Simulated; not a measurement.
# BaGeS3: a trial structure relaxed, part 2 of 2

Aim: relax BaGeS3 from this start, calcite type (R-3c, No. 167), and see where it ends.

DFT PBE, scalar-relativistic, plane waves, PAW.

## Step 4: Relaxing cell and atoms

File input.yaml:

```yaml
crystal:
  lattice:
    - [3.5164360012, 2.0302152719, 8.043778584]
    - [-3.5164360012, 2.0302152719, 8.043778584]
    - [0.0, -4.0604305438, 8.043778584]
  atoms:
    - { symbol: Ba, position: [0.5, 0.5, 0.5] }
    - { symbol: Ba, position: [0.0, 0.0, 0.0] }
    - { symbol: Ge, position: [0.75, 0.75, 0.75] }
    - { symbol: Ge, position: [0.25, 0.25, 0.25] }
    - { symbol: S, position: [0.0543343816, 0.4456656184, 0.75] }
    - { symbol: S, position: [0.75, 0.0543343816, 0.4456656184] }
    - { symbol: S, position: [0.4456656184, 0.75, 0.0543343816] }
    - { symbol: S, position: [0.9456656184, 0.5543343816, 0.25] }
    - { symbol: S, position: [0.25, 0.9456656184, 0.5543343816] }
    - { symbol: S, position: [0.5543343816, 0.25, 0.9456656184] }
basis:
  ecutwfc: 420
kpoints:
  mp_grid: { grid: [6, 6, 6] }
hamiltonian:
  xc: pbe
scf:
  occupations: { method: gaussian, width: 0.02 }
output:
  forces: true
  stress: true
  eigenvalues: true
relax:
  adjacent_minimum: "off"
  f_tol: 0.01
  max_steps: 80
  cell: { stress_tol: 0.05 }
```

On the command line:

```console
dft run input.yaml --threads 1 --pin off --max-ram 2560MiB --backend cpu --events-out ev --progress --plain --runs-dir out
```

The program printed:

```text
Warning: RAYON_NUM_THREADS=1 ignored (pool sized by the plan → 1); use --threads N
Engine: dft, aarch64-unknown-linux-gnu
Pseudopotentials: kind: paw
Pseudopotential: Ba, paw, valence charge 10, recommended cutoff 420 eV (normal), Ba.paw
Pseudopotential: Ge, paw, valence charge 14, recommended cutoff 420 eV (normal), Ge.paw
Pseudopotential: S, paw, valence charge 6, recommended cutoff 420 eV (normal), S.paw
Functional definition: PBE
  parameter kappa = 0.804
  parameter beta = 0.06672455060314922
  exchange = pbe_x(kappa = kappa, mu = beta*pi^2/3)
  correlation = pbe_c(beta = beta)
Crystal: 10 atoms, lattice volume = 344.553 Å³
Basis set: ecut = 420 eV, 6765 PW (Γ), exchange–correlation on 128×128×128 points (8 copies of the dense FFT grid, shifted against one another)
Bands: 52, of which v1, the nominal top of the filled ones, is band 42 counted from 1 (41 counted from 0)
Symmetry: 12 space group operations
Space group: R-3c (ITA 167), of the structure as read, at distance tolerance 7.0e-5 Å
k-points: 32 of 216
Non-local potential: Ba, projectors of the file, l = 0: 3, l = 1: 2, l = 2: 2, l = 3: 2
Non-local potential: Ge, projectors of the file, l = 0: 2, l = 1: 2, l = 2: 3, l = 3: 1
Non-local potential: S, projectors of the file, l = 0: 2, l = 1: 2, l = 2: 2
PAW form: soft (Blöchl's): semilocal exchange-correlation on the pseudo side does not see the compensation charge
PAW one-centre angular grid: Ba, 194 points (default); XC on 64 Gauss nodes
PAW one-centre angular grid: Ge, 590 points (default); XC on 64 Gauss nodes
PAW one-centre angular grid: S, 110 points (default); XC on 64 Gauss nodes
Initial density: superposition of atomic densities (neutral atoms: chi_scale 0, normalization atom), corrected by the library's trained network
Initial wavefunctions: pseudopotential atomic-orbital guess
Functional: x = pbe(κ = 0.804, μ = 0.2195149727645171), c = pbe(β = 0.06672455060314922)
SCF iter   1: F=—  HF=-25911.404921 eV  |F-HF|=—  |Δ(HF+E_count)|=         —  Δρ=1.23e-3  dr2=1.17e-2  ethr=1.77e-3  ⟨swp⟩=9.4  Hψ=8088  notcnv=0  defer=1
preconditioner: auto → Resta (q_TF=auto, 2.156 Å⁻¹)  ε∞=3.4  [insulator: Δε(μ)=2.628 eV  Ē_g=9.929 eV  σ=0.020 eV  W_gap=1.00  n_scr=64 (ndim 8)  ℏωp=15.5 eV  f_vac=0.101  D(μ)=0.00/eV (n_scr^D=0)  ε∞_Penn≈3.4]
SCF iter   2: F=—  HF=-25911.403464 eV  |F-HF|=—  |Δ(HF+E_count)|=   1.46e-3  Δρ=8.22e-4  dr2=4.20e-3  ethr=1.39e-5  ⟨swp⟩=2.2  Hψ=3384  notcnv=0  defer=187
SCF iter   3: F=—  HF=-25911.404655 eV  |F-HF|=—  |Δ(HF+E_count)|=   1.19e-3  Δρ=4.26e-4  dr2=4.93e-4  ethr=5.00e-6  ⟨swp⟩=2.1  Hψ=2898  notcnv=0  defer=187
SCF iter   4: F=—  HF=-25911.404157 eV  |F-HF|=—  |Δ(HF+E_count)|=   4.98e-4  Δρ=1.32e-4  dr2=6.10e-5  ethr=5.87e-7  ⟨swp⟩=2.0  Hψ=2437  notcnv=0  defer=187
SCF iter   5: F=—  HF=-25911.404112 eV  |F-HF|=—  |Δ(HF+E_count)|=   4.50e-5  Δρ=3.77e-5  dr2=5.73e-6  ethr=7.26e-8  ⟨swp⟩=2.0  Hψ=2757  notcnv=0  defer=187
SCF iter   6: F=—  HF=-25911.404120 eV  |F-HF|=—  |Δ(HF+E_count)|=   8.20e-6  Δρ=1.10e-5  dr2=6.64e-7  ethr=6.82e-9  ⟨swp⟩=3.0  Hψ=2853  notcnv=0  defer=187
SCF iter   7: F=-25911.404121 eV  HF=-25911.404121 eV  |F-HF|=6.69e-8  |Δ(HF+E_count)|=   7.81e-7  Δρ=2.54e-6  dr2=3.02e-8  ethr=1.19e-10  ⟨swp⟩=12.4  Hψ=8725  notcnv=0
SCF 1 converged in 7 iterations: F = -25911.404121 eV  dr2 = 3.02e-8
relax step   1: F+E_penalty+E_count = -25911.40412095 eV  Δ(F+E_penalty+E_count) = +0.000e0 eV  max|allowed force component| = 3.573e-2 eV/Å  Δτ_max = 0.0000 Å  P = +0.245 GPa  Ω = 344.553 Å³  (7 SCF iters, dr2 threshold 1.00e-7 eV, accepted)
Crystal: 10 atoms, lattice volume = 349.748 Å³
Basis set: ecut = 420 eV, 6849 PW (Γ), exchange–correlation on 128×128×128 points (8 copies of the dense FFT grid, shifted against one another)
Initial density: handed on by an earlier stage of this run
Initial wavefunctions: those handed on with the density
iter 1 solved again at ethr=9.62e-6 eV; its pass at ethr=3.10e-3 eV (dr2=8.08e-3 eV) is discarded
SCF iter   1: F=—  HF=-25911.410115 eV  |F-HF|=—  |Δ(HF+E_count)|=         —  Δρ=8.92e-4  dr2=8.44e-3  ethr=9.62e-6  ⟨swp⟩=2.9  Hψ=8049  notcnv=0
preconditioner: auto → Resta (q_TF=auto, 2.151 Å⁻¹)  ε∞=3.4  [insulator: Δε(μ)=2.625 eV  Ē_g=9.924 eV  σ=0.020 eV  W_gap=1.00  n_scr=64 (ndim 8)  ℏωp=15.4 eV  f_vac=0.106  D(μ)=0.00/eV (n_scr^D=0)  ε∞_Penn≈3.4]
SCF iter   2: F=—  HF=-25911.408082 eV  |F-HF|=—  |Δ(HF+E_count)|=   2.03e-3  Δρ=4.02e-4  dr2=1.37e-3  ethr=9.62e-6  ⟨swp⟩=2.8  Hψ=2574  notcnv=0
SCF iter   3: F=—  HF=-25911.407722 eV  |F-HF|=—  |Δ(HF+E_count)|=   3.61e-4  Δρ=1.54e-4  dr2=1.96e-4  ethr=1.63e-6  ⟨swp⟩=3.0  Hψ=3187  notcnv=0
SCF iter   4: F=—  HF=-25911.407624 eV  |F-HF|=—  |Δ(HF+E_count)|=   9.79e-5  Δρ=6.24e-5  dr2=2.51e-5  ethr=2.33e-7  ⟨swp⟩=2.0  Hψ=2830  notcnv=0
SCF iter   5: F=—  HF=-25911.407625 eV  |F-HF|=—  |Δ(HF+E_count)|=   6.96e-7  Δρ=2.38e-5  dr2=2.56e-6  ethr=2.98e-8  ⟨swp⟩=2.1  Hψ=2861  notcnv=0
SCF iter   6: F=—  HF=-25911.407628 eV  |F-HF|=—  |Δ(HF+E_count)|=   3.41e-6  Δρ=5.76e-6  dr2=2.01e-7  ethr=2.40e-10  ⟨swp⟩=5.3  Hψ=8624  notcnv=0
SCF iter   7: F=-25911.407628 eV  HF=-25911.407628 eV  |F-HF|=3.40e-8  |Δ(HF+E_count)|=   4.12e-7  Δρ=1.79e-6  dr2=1.41e-8  ethr=2.40e-10  ⟨swp⟩=5.1  Hψ=6018  notcnv=0
SCF 2 converged in 7 iterations: F = -25911.407628 eV  dr2 = 1.41e-8
relax step   2: F+E_penalty+E_count = -25911.40762845 eV  Δ(F+E_penalty+E_count) = -3.507e-3 eV  max|allowed force component| = 1.828e-2 eV/Å  Δτ_max = 0.0116 Å  P = -0.047 GPa  Ω = 349.748 Å³  energy of the carried Pulay correction = -2.188e-4 eV  (7 SCF iters, dr2 threshold 2.01e-7 eV, accepted)
Crystal: 10 atoms, lattice volume = 348.706 Å³
Basis set: ecut = 420 eV, 6825 PW (Γ), exchange–correlation on 128×128×128 points (8 copies of the dense FFT grid, shifted against one another)
iter 1 solved again at ethr=4.69e-7 eV; its pass at ethr=3.10e-3 eV (dr2=3.94e-4 eV) is discarded
SCF iter   1: F=—  HF=-25911.408176 eV  |F-HF|=—  |Δ(HF+E_count)|=         —  Δρ=2.03e-4  dr2=4.05e-4  ethr=4.69e-7  ⟨swp⟩=2.3  Hψ=7689  notcnv=0
preconditioner: auto → Resta (q_TF=auto, 2.152 Å⁻¹)  ε∞=3.4  [insulator: Δε(μ)=2.635 eV  Ē_g=9.923 eV  σ=0.020 eV  W_gap=1.00  n_scr=64 (ndim 8)  ℏωp=15.4 eV  f_vac=0.100  D(μ)=0.00/eV (n_scr^D=0)  ε∞_Penn≈3.4]
SCF iter   2: F=—  HF=-25911.408081 eV  |F-HF|=—  |Δ(HF+E_count)|=   9.46e-5  Δρ=9.07e-5  dr2=6.07e-5  ethr=4.69e-7  ⟨swp⟩=2.0  Hψ=2176  notcnv=0
SCF iter   3: F=—  HF=-25911.408010 eV  |F-HF|=—  |Δ(HF+E_count)|=   7.14e-5  Δρ=3.41e-5  dr2=8.63e-6  ethr=7.22e-8  ⟨swp⟩=2.0  Hψ=2909  notcnv=0
SCF iter   4: F=—  HF=-25911.407985 eV  |F-HF|=—  |Δ(HF+E_count)|=   2.43e-5  Δρ=1.32e-5  dr2=1.15e-6  ethr=1.03e-8  ⟨swp⟩=2.0  Hψ=2767  notcnv=0
SCF iter   5: F=—  HF=-25911.407985 eV  |F-HF|=—  |Δ(HF+E_count)|=  4.07e-10  Δρ=5.11e-6  dr2=1.16e-7  ethr=1.37e-9  ⟨swp⟩=2.0  Hψ=2911  notcnv=0
SCF iter   6: F=-25911.407985 eV  HF=-25911.407985 eV  |F-HF|=1.22e-8  |Δ(HF+E_count)|=   1.41e-7  Δρ=1.10e-6  dr2=7.72e-9  ethr=2.49e-11  ⟨swp⟩=7.0  Hψ=7325  notcnv=0
SCF 3 converged in 6 iterations: F = -25911.407985 eV  dr2 = 7.72e-9
relax step   3: F+E_penalty+E_count = -25911.40798541 eV  Δ(F+E_penalty+E_count) = -3.570e-4 eV  max|allowed force component| = 1.418e-3 eV/Å  Δτ_max = 0.0029 Å  P = +0.001 GPa  Ω = 348.706 Å³  energy of the carried Pulay correction = -1.752e-4 eV  (6 SCF iters, dr2 threshold 2.09e-8 eV, accepted)
Initial wavefunctions: pseudopotential atomic-orbital guess (no wavefunctions were taken with the density)
iter 1 solved again at ethr=3.71e-7 eV; its pass at ethr=3.10e-3 eV (dr2=3.12e-4 eV) is discarded
SCF iter   1: F=—  HF=-25911.397318 eV  |F-HF|=—  |Δ(HF+E_count)|=         —  Δρ=2.21e-4  dr2=5.17e-6  ethr=3.71e-7  ⟨swp⟩=3.5  Hψ=12678  notcnv=0
preconditioner: auto → Resta (q_TF=auto, 2.152 Å⁻¹)  ε∞=3.4  [insulator: Δε(μ)=2.634 eV  Ē_g=9.924 eV  σ=0.020 eV  W_gap=1.00  n_scr=64 (ndim 8)  ℏωp=15.4 eV  f_vac=0.101  D(μ)=0.00/eV (n_scr^D=0)  ε∞_Penn≈3.4]
SCF iter   2: F=—  HF=-25911.405416 eV  |F-HF|=—  |Δ(HF+E_count)|=   8.10e-3  Δρ=1.11e-4  dr2=1.04e-6  ethr=6.15e-9  ⟨swp⟩=2.0  Hψ=2761  notcnv=0
SCF iter   3: F=—  HF=-25911.407901 eV  |F-HF|=—  |Δ(HF+E_count)|=   2.48e-3  Δρ=3.43e-5  dr2=1.46e-7  ethr=1.24e-9  ⟨swp⟩=2.0  Hψ=2624  notcnv=0
SCF iter   4: F=—  HF=-25911.408157 eV  |F-HF|=—  |Δ(HF+E_count)|=   2.56e-4  Δρ=3.45e-6  dr2=1.13e-8  ethr=1.74e-10  ⟨swp⟩=2.0  Hψ=2944  notcnv=0
SCF iter   5: F=—  HF=-25911.408159 eV  |F-HF|=—  |Δ(HF+E_count)|=   2.22e-6  Δρ=7.57e-7  dr2=2.15e-9  ethr=1.34e-11  ⟨swp⟩=2.0  Hψ=2944  notcnv=0
SCF iter   6: F=—  HF=-25911.408159 eV  |F-HF|=—  |Δ(HF+E_count)|=   6.15e-8  Δρ=2.52e-7  dr2=5.58e-10  ethr=2.57e-12  ⟨swp⟩=2.0  Hψ=2939  notcnv=0
SCF iter   7: F=-25911.408159 eV  HF=-25911.408159 eV  |F-HF|=9.09e-11  |Δ(HF+E_count)|=   2.58e-9  Δρ=1.05e-7  dr2=9.54e-11  ethr=1.00e-12  ⟨swp⟩=3.1  Hψ=6597  notcnv=0
SCF 4 converged in 7 iterations: F = -25911.408159 eV  dr2 = 9.54e-11
relax step   4: F+E_penalty+E_count = -25911.40815905 eV  Δ(F+E_penalty+E_count) = -1.736e-4 eV  max|allowed force component| = 1.377e-3 eV/Å  Δτ_max = 0.0000 Å  P = +0.002 GPa  Ω = 348.706 Å³  stress off target by 3.99e-3 GPa  SCF on the basis re-selected at this cell (its energy is not comparable with the rows above)  (7 SCF iters)
basis re-selected at this cell: Δ(F+E_penalty+E_count) = -1.736e-4 eV, ΔP = +0.000 GPa vs the last step (what re-selecting the basis moved, of the pressure what is left beyond the Pulay correction that the steps carried, after the strain that the cell walked since its last selection, with what the two solves' SCF thresholds leave and, on support functions, any second-order correction that the steps lacked; it is no measure of the basis error at this ecutwfc). This SCF's stress stands 3.99e-3 GPa from its target on what of the cell is left free (relax.cell.stress_tol is 5.00e-2 GPa) and its largest allowed force component is 1.38e-3 eV/Å (relax.f_tol is 1.00e-2 eV/Å): within both
SCF converged after 7 iterations
Free energy (F): -25911.408159 eV
Harris-Foulkes:  -25911.408159 eV  (|F-HF|=9.09e-11)
Internal energy: -25911.408159 eV  (E = F + TS)
E sigma→0 (E₀):  -25911.408159 eV
Fermi energy:    3.960305 eV
--- Per-component energies (eV) ---
  E_band       = -713.532037
  E_kinetic    = 1194.369433
  E_local      = -8340.916523  (includes V_loc(G=0)·N_el)
  E_nonlocal   = 1125.075563
  E_hartree    = 3480.199841
  E_xc         = -1067.414738
  E_vxc        = -920.967513  (∫ρ·V_xc dr)
  E_paw        = -18095.988927  (= ΣΔE_a)
  E_vpaw       = -731.493782  (= ΣTr[D̂ρ^β])
  E_aug_tail   = 0.000687  (compensation charges beyond the density's cutoff)
  E_ewald      = -4206.733495
  E_smearing   = -0.000000  (= −TS)
  E_closure    = 0.000000  (closes the sum)
  Σ components = -25911.408159   (vs F -25911.408159, Δ=0.00e0)
--- Forces (eV/Å), atoms counted from 1 ---
  atom   1  Ba    -0.00000000    -0.00000000     0.00000000
  atom   2  Ba     0.00000000    -0.00000000    -0.00000000
  atom   3  Ge    -0.00000000    -0.00000000    -0.00000000
  atom   4  Ge     0.00000000     0.00000000     0.00000000
  atom   5  S      0.00137657     0.00000000    -0.00000000
  atom   6  S     -0.00068828     0.00119214     0.00000000
  atom   7  S     -0.00068828    -0.00119214     0.00000000
  atom   8  S     -0.00137657    -0.00000000     0.00000000
  atom   9  S      0.00068828    -0.00119214    -0.00000000
  atom  10  S      0.00068828     0.00119214    -0.00000000
  max |Σ_I F_I| component: 2.28e-18 eV/Å
--- Stress (GPa, compression-positive) ---
        0.000393      -0.000000      -0.000000
       -0.000000       0.000393       0.000000
       -0.000000       0.000000       0.003989
  P = ⅓ Tr σ = 0.0016 GPa (0.016 kbar)
--- Band table (eV; the first three rows and the last of 32) ---
  k-point 0: bands = ["-23.6899", "-23.6871", "-21.6629", "-21.6629", "-21.5695", "-21.5695", "-21.5695", "-21.5695", "-21.4957", "-21.4957", "-21.4957", "-21.4957", "-10.0720", "-9.8649", "-9.3430", "-9.3430", "-8.9511", "-8.9511", "-8.9047", "-8.6084", "-8.4338", "-8.4338", "-7.8853", "-7.8853", "-3.6068", "-3.4453", "-0.4742", "-0.4742", "-0.2176", "-0.2176", "0.0852", "1.1623", "1.3874", "1.3874", "1.8070", "2.0996", "2.0996", "2.1488", "2.1488", "2.3672", "2.4930", "2.4930", "5.3545", "5.4204", "5.9915", "6.1234", "7.0600", "7.2545", "7.2545", "7.5000", "7.5000", "8.4213"]
  k-point 1: bands = ["-23.6897", "-23.6872", "-21.6629", "-21.6629", "-21.5695", "-21.5695", "-21.5695", "-21.5695", "-21.4957", "-21.4957", "-21.4957", "-21.4957", "-10.0275", "-9.9115", "-9.3334", "-9.2638", "-9.0363", "-8.9788", "-8.9083", "-8.7793", "-8.3605", "-8.2020", "-7.9754", "-7.9113", "-3.5555", "-3.4762", "-0.4226", "-0.3857", "-0.2657", "-0.1889", "0.1730", "0.9682", "1.4388", "1.5732", "1.8299", "1.9328", "2.0062", "2.0972", "2.1352", "2.3646", "2.4107", "2.4703", "5.3477", "5.5598", "5.9526", "6.0295", "7.1108", "7.2247", "7.4208", "7.5640", "7.5961", "8.1361"]
  k-point 2: bands = ["-23.6892", "-23.6877", "-21.6629", "-21.6629", "-21.5695", "-21.5695", "-21.5695", "-21.5695", "-21.4957", "-21.4957", "-21.4957", "-21.4957", "-9.9505", "-9.9421", "-9.3137", "-9.2050", "-9.1991", "-9.1122", "-8.8104", "-8.8077", "-8.2162", "-8.1179", "-8.0527", "-7.9816", "-3.5054", "-3.4827", "-0.3446", "-0.3202", "-0.1883", "-0.1447", "0.3899", "0.7826", "1.5512", "1.5744", "1.7204", "1.7507", "1.9112", "2.0338", "2.0697", "2.1645", "2.4452", "2.4951", "5.3468", "5.6606", "5.7688", "5.9569", "7.2872", "7.2999", "7.5049", "7.6182", "7.6269", "7.7675"]
  k-point 31: bands = ["-23.6885", "-23.6885", "-21.6629", "-21.6629", "-21.5695", "-21.5695", "-21.5695", "-21.5695", "-21.4957", "-21.4957", "-21.4957", "-21.4957", "-9.9817", "-9.9817", "-9.1968", "-9.1968", "-9.1968", "-9.1968", "-8.7424", "-8.7424", "-8.1111", "-8.1111", "-8.1111", "-8.1111", "-3.5368", "-3.5368", "-0.3525", "-0.3525", "-0.3525", "-0.3525", "0.5773", "0.5773", "1.7100", "1.7100", "1.7100", "1.7100", "2.0843", "2.0843", "2.3371", "2.3371", "2.3371", "2.3371", "5.5831", "5.5831", "5.8350", "5.8350", "7.5090", "7.5090", "7.5090", "7.5090", "7.8618", "7.8618"]
--- Relaxed structure (3 steps of the walk, 3 accepted, 1 SCFs on fresh bases) ---
  F+E_penalty+E_count = -25911.40815905 eV   max|allowed force component| = 1.377e-3 eV/Å   (the final SCF, on the basis selected at the relaxed cell)
  cell:  # Å, volume = 348.7064 Å³
    - [3.5304410943380393, 2.038301116174184, 8.07628088342476]
    - [-3.5304410943380393, 2.038301116174184, 8.07628088342476]
    - [-2.001131651218444e-34, -4.076602232348368, 8.07628088342476]
  atoms:
    - { symbol: Ba, position: [0.5, 0.5, 0.5] }
    - { symbol: Ba, position: [-2.3269240873534722e-20, -4.7935173587462357e-20, 7.120441446099712e-20] }
    - { symbol: Ge, position: [0.7500000000000001, 0.7500000000000001, 0.7500000000000001] }
    - { symbol: Ge, position: [0.25, 0.25, 0.25] }
    - { symbol: S, position: [0.053109533714643886, 0.44689046628535617, 0.7500000000000002] }
    - { symbol: S, position: [0.7500000000000001, 0.053109533714644, 0.4468904662853561] }
    - { symbol: S, position: [0.4468904662853561, 0.7500000000000001, 0.05310953371464405] }
    - { symbol: S, position: [0.9468904662853561, 0.553109533714644, 0.24999999999999994] }
    - { symbol: S, position: [0.24999999999999994, 0.9468904662853561, 0.5531095337146441] }
    - { symbol: S, position: [0.5531095337146442, 0.25000000000000017, 0.9468904662853561] }
```

Wall time 2.3 min (1 thread of Arm Neoverse V2, shared host); peak memory 0.87 GiB.

Step by step:

| step | energy from step 1 (eV/cell) | largest force component (eV/Å) | pressure (GPa) | volume (Å³) |
| --- | --- | --- | --- | --- |
| 1 | 0.0000 | 0.0357 | 0.25 | 344.55 |
| 2 | -0.0035 | 0.0183 | -0.05 | 349.75 |
| 3 | -0.0039 | 0.0014 | 0.00 | 348.71 |
| 4 | -0.0040 | 0.0014 | 0.00 | 348.71 |

Step 1 is the start. Step 4 repeats the geometry before it on a plane-wave basis chosen anew for that cell, so its energy need not be comparable with the rows above.

Lengths and angles in the start's conventional setting:

|  | before | after | change |
| --- | --- | --- | --- |
| a (Å) | 7.033 | 7.061 | +0.4 % |
| b (Å) | 7.033 | 7.061 | +0.4 % |
| c (Å) | 24.131 | 24.229 | +0.4 % |
| volume (Å³/atom) | 34.46 | 34.87 | +1.2 % |
| shortest distance (Å) | 2.140 | 2.140 | 0.0 % |
| space group (0.01 Å) | R-3c | R-3c | same |

The run keeps the 12 symmetry operations of the start, so it could not have lowered the symmetry.

## Step 5: Changing settings: ecutwfc 500 eV, mp_grid.grid [9, 9, 9]

File input.yaml:

```yaml
crystal:
  lattice:
    - [3.5304410943, 2.0383011162, 8.0762808834]
    - [-3.5304410943, 2.0383011162, 8.0762808834]
    - [0.0, -4.0766022323, 8.0762808834]
  atoms:
    - { symbol: Ba, position: [0.5, 0.5, 0.5] }
    - { symbol: Ba, position: [0.0, 0.0, 0.0] }
    - { symbol: Ge, position: [0.75, 0.75, 0.75] }
    - { symbol: Ge, position: [0.25, 0.25, 0.25] }
    - { symbol: S, position: [0.0531095337, 0.4468904663, 0.75] }
    - { symbol: S, position: [0.75, 0.0531095337, 0.4468904663] }
    - { symbol: S, position: [0.4468904663, 0.75, 0.0531095337] }
    - { symbol: S, position: [0.9468904663, 0.5531095337, 0.25] }
    - { symbol: S, position: [0.25, 0.9468904663, 0.5531095337] }
    - { symbol: S, position: [0.5531095337, 0.25, 0.9468904663] }
basis:
  ecutwfc: "500 eV"
kpoints:
  mp_grid: { grid: [9, 9, 9] }
hamiltonian:
  xc: pbe
scf:
  occupations: { method: gaussian, width: 0.02 }
output:
  forces: true
  eigenvalues: true
  stress: true
```

On the command line:

```console
dft run input.yaml --threads 1 --pin off --max-ram 2560MiB --backend cpu --events-out ev --progress --plain --runs-dir out
```

The program printed (excerpt; [...] marks lines left out):

```text
Warning: RAYON_NUM_THREADS=1 ignored (pool sized by the plan → 1); use --threads N
[...]
[... 5 set-up lines as earlier in the session ...]
[...]
Crystal: 10 atoms, lattice volume = 348.706 Å³
[...]
  atom   5  S      0.00105605     0.00000000    -0.00000000
  atom   6  S     -0.00052803     0.00091457    -0.00000000
  atom   7  S     -0.00052803    -0.00091457     0.00000000
  atom   8  S     -0.00105605    -0.00000000     0.00000000
[...]
--- Stress (GPa, compression-positive) ---
       -0.000553       0.000000      -0.000000
        0.000000      -0.000553       0.000000
       -0.000000       0.000000       0.003657
  P = ⅓ Tr σ = 0.0009 GPa (0.009 kbar)
--- Band table (eV; the first three rows and the last of 85) ---
[...]
```

Run time: 1.8 min. Hardware: 1 thread of Arm Neoverse V2, shared host; peak memory 1.6 GiB.

| run | ending | energy change | pressure (GPa) | gap (eV) | force (eV/Å) | cycles | time |
| --- | --- | --- | --- | --- | --- | --- | --- |
| step 4 | converged | 0 | 0.0 | 2.63 | 0.00 | - | 2.3 min |
| variant | converged | -0.3 meV/atom | 0.0 | 2.63 | 0.00 | 7 | 1.8 min |

Changing the cutoff and k-point mesh hardly moves the energy: -0.3 meV/atom.

## Step 6: Results

What follows sums up all 2 parts. Changes of volume or cell count from the first structure of part 1.

Formation energies count from the elements, computed with the same settings in runs not shown here.

```
                          quantity                                                                        value
               cell (conventional)  a = 7.061 Å, b = 7.061 Å, c = 24.229 Å, α = 90.00°, β = 90.00°, γ = 120.00°
                       space group                                                               R-3c (No. 167)
                            volume                                                                34.87 Å³/atom
                   gap on the mesh                                                                      2.63 eV
formation energy from the elements                                                               -1.001 eV/atom
```

In words: The space group stayed R-3c, and from the first guess the volume went from 25.13 to 34.87 Å³/atom. With -1.00 eV/atom it lies under the elements, which doesn't yet make it stable against other compounds of them. Where forces pass 15 eV/Å atoms stand far too close, the PAW spheres overlap strongly and those numbers are rough.

These are semilocal Kohn-Sham gaps, which aren't the measured quantity. Such gaps usually fall short of the measured ones.
